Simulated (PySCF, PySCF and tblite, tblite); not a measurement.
# C8H7Cl: a path driven as a shift of bonds, and NMR exchange

How fast is a shift of bonds in C8H7Cl (`Cl[C@@]12C=C[C@H]3C=C[C@@H]1[C@H]32`), and when do the exchanging lines merge?

Programs: PySCF 2.14.0 with density-fitted response routines of our own, and tblite 0.8.0. All values are computed, except where a source is named. Atoms count from 0 throughout.

## Step 1: The starting structure

16 atoms, charge 0, multiplicity 1; geometry from: force field or distance geometry start.

Bonds of the start (Å): C1–C2 1.47, C1–C7 1.49, C1–C8 1.50, C2–C3 1.31, C2–H9 1.11, C3–C4 1.53, C3–H10 1.08, C4–C5 1.48, C4–C8 1.46, C4–H11 1.10, C5–C6 1.32, C5–H12 1.11, C6–C7 1.46, C6–H13 1.09, C7–C8 1.51, C7–H14 1.12, C8–H15 1.09, Cl0–C1 1.80.

## Step 2: GFN2-xTB relaxation, start minimum

Job settings and geometry (Å):

```
{"job": {"xc": "GFN2-xTB", "basis": "xTB", "kind": "relax"}, "charge": 0, "multiplicity": 1}
Cl    -0.792000    -1.656900    -1.573000
C     -0.225200    -0.303700    -0.533300
C      0.242000     0.909400    -1.216800
C      1.253600     1.511000    -0.637300
C      1.595000     0.677000     0.599300
C      0.824900     1.326800     1.683900
C     -0.344500     0.747600     1.869200
C     -0.502200    -0.357800     0.934300
C      0.898200    -0.593700     0.416000
H     -0.238800     1.295100    -2.139500
H      1.764900     2.411500    -0.946500
H      2.678300     0.642900     0.764900
H      1.178000     2.187800     2.287100
H     -1.065700     1.059600     2.623000
H     -1.067200    -1.226600     1.360900
H      1.302100    -1.579100     0.638600
```

Run with:

```sh
OMP_NUM_THREADS=1 python ens_run.py task.json out
```

The driver reads the study from task.json and runs its stages one after another.

What it wrote:

```text
step      E/eV     max force
  0    -684.79340    2.879
  1    -685.07568    1.341
  2    -685.14596    0.633
  3    -685.19505    0.756
  4    -685.23908    0.551
  5    -685.27026    0.456
  6    -685.29549    0.457
  7    -685.31834    0.401
  8    -685.33857    0.409
  9    -685.35539    0.368
 10    -685.36561    0.236
 11    -685.37311    0.191
 12    -685.38052    0.217
 13    -685.38595    0.201
 14    -685.39082    0.186
 15    -685.39567    0.183
 16    -685.39999    0.165
 17    -685.40391    0.154
 18    -685.40728    0.136
 19    -685.40965    0.126
 20    -685.41101    0.094
 21    -685.41167    0.066
 22    -685.41208    0.048
 23    -685.41243    0.047
 24    -685.41267    0.052
 25    -685.41286    0.047
 26    -685.41304    0.039
 27    -685.41322    0.035
 28    -685.41336    0.025
 29    -685.41344    0.017
 30    -685.41348    0.013
 31    -685.41350    0.011
 32    -685.41352    0.009
 33    -685.41354    0.007
 34    -685.41354    0.006
 35    -685.41355    0.005
 36    -685.41356    0.005
 37    -685.41356    0.004
 38    -685.41356    0.004
 39    -685.41356    0.004
 40    -685.41356    0.003
```

Gain 0.620 eV; displacement 0.15 Å root mean square.

## Step 3: Relaxed scan, to the middle

Job settings and geometry (Å):

```
{"job": {"xc": "GFN2-xTB", "basis": "xTB", "coordinate": [["d", [1, 7], 1], ["d", [3, 5], -1]], "kind": "drive"}, "charge": 0, "multiplicity": 1}
Cl    -0.924883    -1.576524    -1.509693
C     -0.138283    -0.357504    -0.531517
C      0.195127     0.922298    -1.155130
C      1.257858     1.460691    -0.554500
C      1.682929     0.635700     0.637325
C      0.843853     1.369149     1.659614
C     -0.355405     0.800078     1.785432
C     -0.429943    -0.428614     0.993886
C      0.947336    -0.692437     0.449090
H     -0.366211     1.330093    -1.975331
H      1.693235     2.419864    -0.769379
H      2.750543     0.586491     0.833685
H      1.169203     2.292702     2.103219
H     -1.175589     1.158416     2.380805
H     -1.096108    -1.224883     1.289489
H      1.447742    -1.644746     0.493586
```

What it wrote:

```text
point  coordinate     E/eV
  0     -0.546     -685.37882
  1     -0.383     -685.28678
  2     -0.194     -685.18200
  3      0.009     -685.15872
```

The highest point is number 3, 5.1 kcal/mol above the first.

## Step 4: Relaxed scan, from the middle, back

Job settings and geometry (Å):

```
{"job": {"xc": "GFN2-xTB", "basis": "xTB", "coordinate": [["d", [1, 7], 1], ["d", [3, 5], -1]], "kind": "drive"}, "charge": 0, "multiplicity": 1}
Cl    -0.944723    -1.574771    -1.492893
C     -0.021717    -0.384525    -0.648628
C      0.199390     0.900736    -1.128323
C      1.155215     1.521188    -0.328316
C      1.741751     0.543890     0.645598
C      0.832387     1.445751     1.426426
C     -0.346426     0.779137     1.744725
C     -0.371241    -0.454348     1.110834
C      0.942404    -0.731009     0.443111
H     -0.388268     1.378406    -1.889532
H      1.604858     2.470063    -0.557833
H      2.803306     0.497571     0.839121
H      1.162928     2.360408     1.885473
H     -1.174481     1.211707     2.275973
H     -1.113659    -1.214328     1.274004
H      1.415744    -1.700927     0.490261
```

What it wrote:

```text
point  coordinate     E/eV
  0     -0.084     -685.15486
  1     -0.186     -685.17885
  2     -0.284     -685.22500
  3     -0.378     -685.28408
  4     -0.463     -685.33734
  5     -0.544     -685.37806
  6     -0.622     -685.40417
  7     -0.700     -685.41331
```

## Step 5: Relaxed scan, from the middle, on

job is that of step 4.

What it wrote:

```text
point  coordinate     E/eV
  0      0.121     -685.19774
  1      0.218     -685.25911
  2      0.312     -685.33606
  3      0.397     -685.41241
  4      0.477     -685.47671
  5      0.554     -685.52586
  6      0.629     -685.55801
  7      0.702     -685.57188
```

## Step 6: Nudged elastic band, leg 1

Job settings and geometry (Å):

```
{"job": {"xc": "GFN2-xTB", "basis": "xTB", "kind": "neb"}, "charge": 0, "multiplicity": 1}
Cl    -0.912430    -1.585168    -1.513985
C     -0.133789    -0.361173    -0.536001
C      0.200398     0.917449    -1.161240
C      1.258893     1.459602    -0.556504
C      1.679897     0.638351     0.639398
C      0.834690     1.373583     1.655296
C     -0.364574     0.803433     1.776297
C     -0.433282    -0.427718     0.988166
C      0.947111    -0.691328     0.451294
H     -0.357547     1.322276    -1.985110
H      1.692767     2.419572    -0.771007
H      2.746748     0.591230     0.840704
H      1.156678     2.298803     2.097850
H     -1.188658     1.162628     2.365708
H     -1.099810    -1.223966     1.282799
H      1.448403    -1.642924     0.501073
```

What it wrote:

```text
image   E - E0 / eV
  0       0.0000
  1       0.0207
  2       0.1380
  3       0.2603
  4       0.0389
  5      -0.1358
  6      -0.1590
```

The highest point is number 3, 6.0 kcal/mol above the first.

## Step 7: Saddle search, leg 1

Job settings and geometry (Å):

```
{"job": {"xc": "GFN2-xTB", "basis": "xTB", "kind": "saddle"}, "charge": 0, "multiplicity": 1}
Cl    -1.396308    -2.025440    -1.878671
C     -0.497664    -0.827064    -1.016726
C     -0.265439     0.458174    -1.508693
C      0.695812     1.072982    -0.721819
C      1.271293     0.107940     0.268750
C      0.361018     1.000632     1.055841
C     -0.819681     0.344278     1.361287
C     -0.847175    -0.893060     0.719803
C      0.476397    -1.170375     0.068523
H     -0.853390     0.933637    -2.270370
H      1.136364     2.027741    -0.943645
H      2.333363     0.065976     0.464393
H      0.685900     1.923039     1.502185
H     -1.650710     0.777369     1.888756
H     -1.582421    -1.657601     0.894345
H      0.952642    -2.138229     0.116041
```

What it wrote:

```text
step      E/eV     max force
  0    -685.15330   0.0479
  1    -685.15353   0.0014
lowest wavenumbers (cm-1): -460.4 180.3 245.1 335.0 362.9 436.6
```

Point group C1; 1 imaginary mode, 460i cm⁻¹, carried by C3, C1, C5, C7. Steps downhill from it reached both ends.

## Step 8: DFT refinement, start: B3LYP-D3(BJ)/def2-SVP

Job settings and geometry (Å):

```
{"job": {"xc": "B3LYP", "basis": "def2-SVP", "kind": "refine"}, "charge": 0, "multiplicity": 1}
Cl    -0.924883    -1.576524    -1.509693
C     -0.138283    -0.357504    -0.531517
C      0.195127     0.922298    -1.155130
C      1.257858     1.460691    -0.554500
C      1.682929     0.635700     0.637325
C      0.843853     1.369149     1.659614
C     -0.355405     0.800078     1.785432
C     -0.429943    -0.428614     0.993886
C      0.947336    -0.692437     0.449090
H     -0.366211     1.330093    -1.975331
H      1.693235     2.419864    -0.769379
H      2.750543     0.586491     0.833685
H      1.169203     2.292702     2.103219
H     -1.175589     1.158416     2.380805
H     -1.096108    -1.224883     1.289489
H      1.447742    -1.644746     0.493586
```

What it wrote:

```text
step      E/eV     max force
  0    -20921.44910   0.6799
  1    -20921.58131   0.2500
  2    -20921.58715   0.0942
  3    -20921.58774   0.0103
```

Wall time 82 s (1 thread of Arm Neoverse V1, shared host); peak memory 0.66 GiB.

Relaxing gained 0.139 eV and moved the atoms by 0.05 Å on average (rms).

DFT refinement, saddle of leg 1: B3LYP-D3(BJ)/def2-SVP:

Job settings and geometry (Å):

```
{"job": {"xc": "B3LYP", "basis": "def2-SVP", "kind": "refine"}, "charge": 0, "multiplicity": 1}
Cl    -1.408289    -2.021239    -1.870969
C     -0.498962    -0.827347    -1.012585
C     -0.263727     0.457768    -1.508730
C      0.696861     1.071988    -0.723449
C      1.272357     0.108779     0.268921
C      0.360396     1.000211     1.056934
C     -0.818938     0.342978     1.358855
C     -0.845247    -0.894394     0.714481
C      0.480897    -1.171159     0.068295
H     -0.854902     0.934597    -2.267682
H      1.136623     2.027981    -0.941224
H      2.334024     0.066702     0.467161
H      0.684069     1.923575     1.502124
H     -1.652398     0.777498     1.879804
H     -1.580336    -1.659420     0.890276
H      0.957573    -2.138519     0.117786
```

What it wrote:

```text
step      E/eV     max force
  0    -20920.80466   1.0855
  1    -20921.15369   0.6683
  2    -20921.30332   0.3352
  3    -20921.31715   0.3405
  4    -20921.31803   0.1123
  5    -20921.31783   0.0825
  6    -20921.31820   0.0132
```

It took 2.5 min on 1 thread of Arm Neoverse V1, shared host; peak memory 0.66 GiB.

Relaxing gained 0.514 eV and moved the atoms by 0.15 Å on average (rms).

## Step 9: DFT refinement, end: B3LYP-D3(BJ)/def2-SVP

Job settings and geometry (Å):

```
{"job": {"xc": "B3LYP", "basis": "def2-SVP", "kind": "refine"}, "charge": 0, "multiplicity": 1}
Cl    -0.838105    -1.581297    -1.661411
C      0.110254    -0.397270    -0.867904
C      0.186608     0.901523    -1.171756
C      1.080949     1.577639    -0.230920
C      1.707259     0.524320     0.639175
C      0.790122     1.515442     1.294671
C     -0.379630     0.774903     1.769404
C     -0.337840    -0.491816     1.357476
C      0.832696    -0.711318     0.425951
H     -0.308104     1.398778    -1.985255
H      1.623048     2.450454    -0.562620
H      2.763864     0.446871     0.833835
H      1.156822     2.355544     1.865280
H     -1.146668     1.224211     2.374404
H     -1.081870    -1.250380     1.520510
H      1.316088    -1.682953     0.473898
```

What it wrote:

```text
step      E/eV     max force
  0    -20921.55090   0.6880
  1    -20921.67599   0.2560
  2    -20921.68263   0.0673
  3    -20921.68297   0.0122
```

Run time: 81 s. Hardware: 1 thread of Arm Neoverse V1, shared host; peak memory 0.67 GiB.

Gain 0.132 eV; displacement 0.04 Å root mean square.

## Step 10: Shieldings, start: PBE0/pcSseg-1

Job settings and geometry (Å):

```
{"job": {"kind": "nmr", "xc": "PBE0", "basis": "pcSseg-1", "pop": false}, "charge": 0, "multiplicity": 1}
Cl    -0.907040    -1.626073    -1.523265
C     -0.145311    -0.357836    -0.545711
C      0.214508     0.911906    -1.208240
C      1.284836     1.461117    -0.604417
C      1.677655     0.662167     0.638034
C      0.856732     1.365144     1.720725
C     -0.354657     0.790348     1.845406
C     -0.446080    -0.426952     1.011777
C      0.924775    -0.684542     0.446411
H     -0.363631     1.341570    -2.026777
H      1.705835     2.442822    -0.832591
H      2.757819     0.592842     0.832201
H      1.167461     2.306888     2.177929
H     -1.183048     1.177496     2.441169
H     -1.111080    -1.250066     1.281230
H      1.422629    -1.656058     0.476699
```

What it wrote:

```text
coarse grid: 14656 points
cycle   1  E = -768.5137034988  dE =  1.619e+00  |g| = 3.717e-01  |ddm| = 3.944e+00
cycle   2  E = -768.5090552610  dE =  4.648e-03  |g| = 4.249e-01  |ddm| = 8.222e-01
cycle   3  E = -768.5504605031  dE = -4.141e-02  |g| = 7.397e-02  |ddm| = 4.682e-01
cycle   4  E = -768.5513668130  dE = -9.063e-04  |g| = 4.593e-02  |ddm| = 1.293e-01
cycle   5  E = -768.5518659928  dE = -4.992e-04  |g| = 1.337e-02  |ddm| = 5.505e-02
cycle   6  E = -768.5519064209  dE = -4.043e-05  |g| = 3.886e-03  |ddm| = 1.515e-02
cycle   7  E = -768.5519097460  dE = -3.325e-06  |g| = 1.547e-03  |ddm| = 5.471e-03
final grid: 139016 points
cycle   8  E = -768.6062840683  dE = -4.131e-05  |g| = 8.616e-03  |ddm| = 4.828e-02
cycle   9  E = -768.6062678400  dE =  1.623e-05  |g| = 1.183e-02  |ddm| = 2.656e-02
cycle  10  E = -768.6063029204  dE = -3.508e-05  |g| = 1.430e-03  |ddm| = 1.586e-02
cycle  11  E = -768.6063033208  dE = -4.004e-07  |g| = 5.255e-04  |ddm| = 1.705e-03
cycle  12  E = -768.6063033851  dE = -6.429e-08  |g| = 1.543e-04  |ddm| = 6.151e-04
cycle  13  E = -768.6063033903  dE = -5.210e-09  |g| = 5.383e-05  |ddm| = 1.932e-04
cycle  14  E = -768.6063033909  dE = -6.637e-10  |g| = 1.599e-05  |ddm| = 7.344e-05
converged SCF energy = -768.6063033909

GIAO shielding tensors (ppm)
atom      isotropic    diamagn.    paramagn.     s11        s22        s33       span
  0 Cl     772.184    1146.169    -373.985    577.758    654.598   1084.197    506.439
  1 C      109.706     245.017    -135.311     80.506     96.526    152.085     71.579
  2 C       51.519     245.977    -194.459    -36.667     58.978    132.245    168.912
  3 C       45.719     254.542    -208.823    -45.600     28.958    153.800    199.400
  4 C      124.739     249.519    -124.780    108.281    125.325    140.611     32.330
  5 C       42.451     255.048    -212.596    -53.719     31.164    149.908    203.627
  6 C       51.326     248.391    -197.065    -45.422     52.783    146.617    192.040
  7 C      128.537     245.983    -117.446     91.099    126.543    167.971     76.872
  8 C      123.995     248.303    -124.308     79.763    117.936    174.287     94.524
  9 H       25.898      28.793      -2.895     22.708     26.696     28.289      5.581
 10 H       25.547      30.342      -4.795     22.406     25.582     28.653      6.247
 11 H       28.017      31.510      -3.493     23.652     24.848     35.551     11.899
 12 H       25.380      30.112      -4.732     22.596     25.647     27.897      5.300
 13 H       25.643      28.497      -2.854     22.918     25.866     28.146      5.229
 14 H       28.332      30.042      -1.710     21.861     28.398     34.737     12.876
 15 H       28.222      31.483      -3.261     22.670     27.252     34.744     12.075
```

Run time: 29 s. Hardware: 1 thread of Arm Neoverse V1, shared host; peak memory 0.88 GiB.

Key values: HOMO -6.87 eV, LUMO -0.42 eV; dipole 2.06 D.

(Continued in part 2 of 2.)
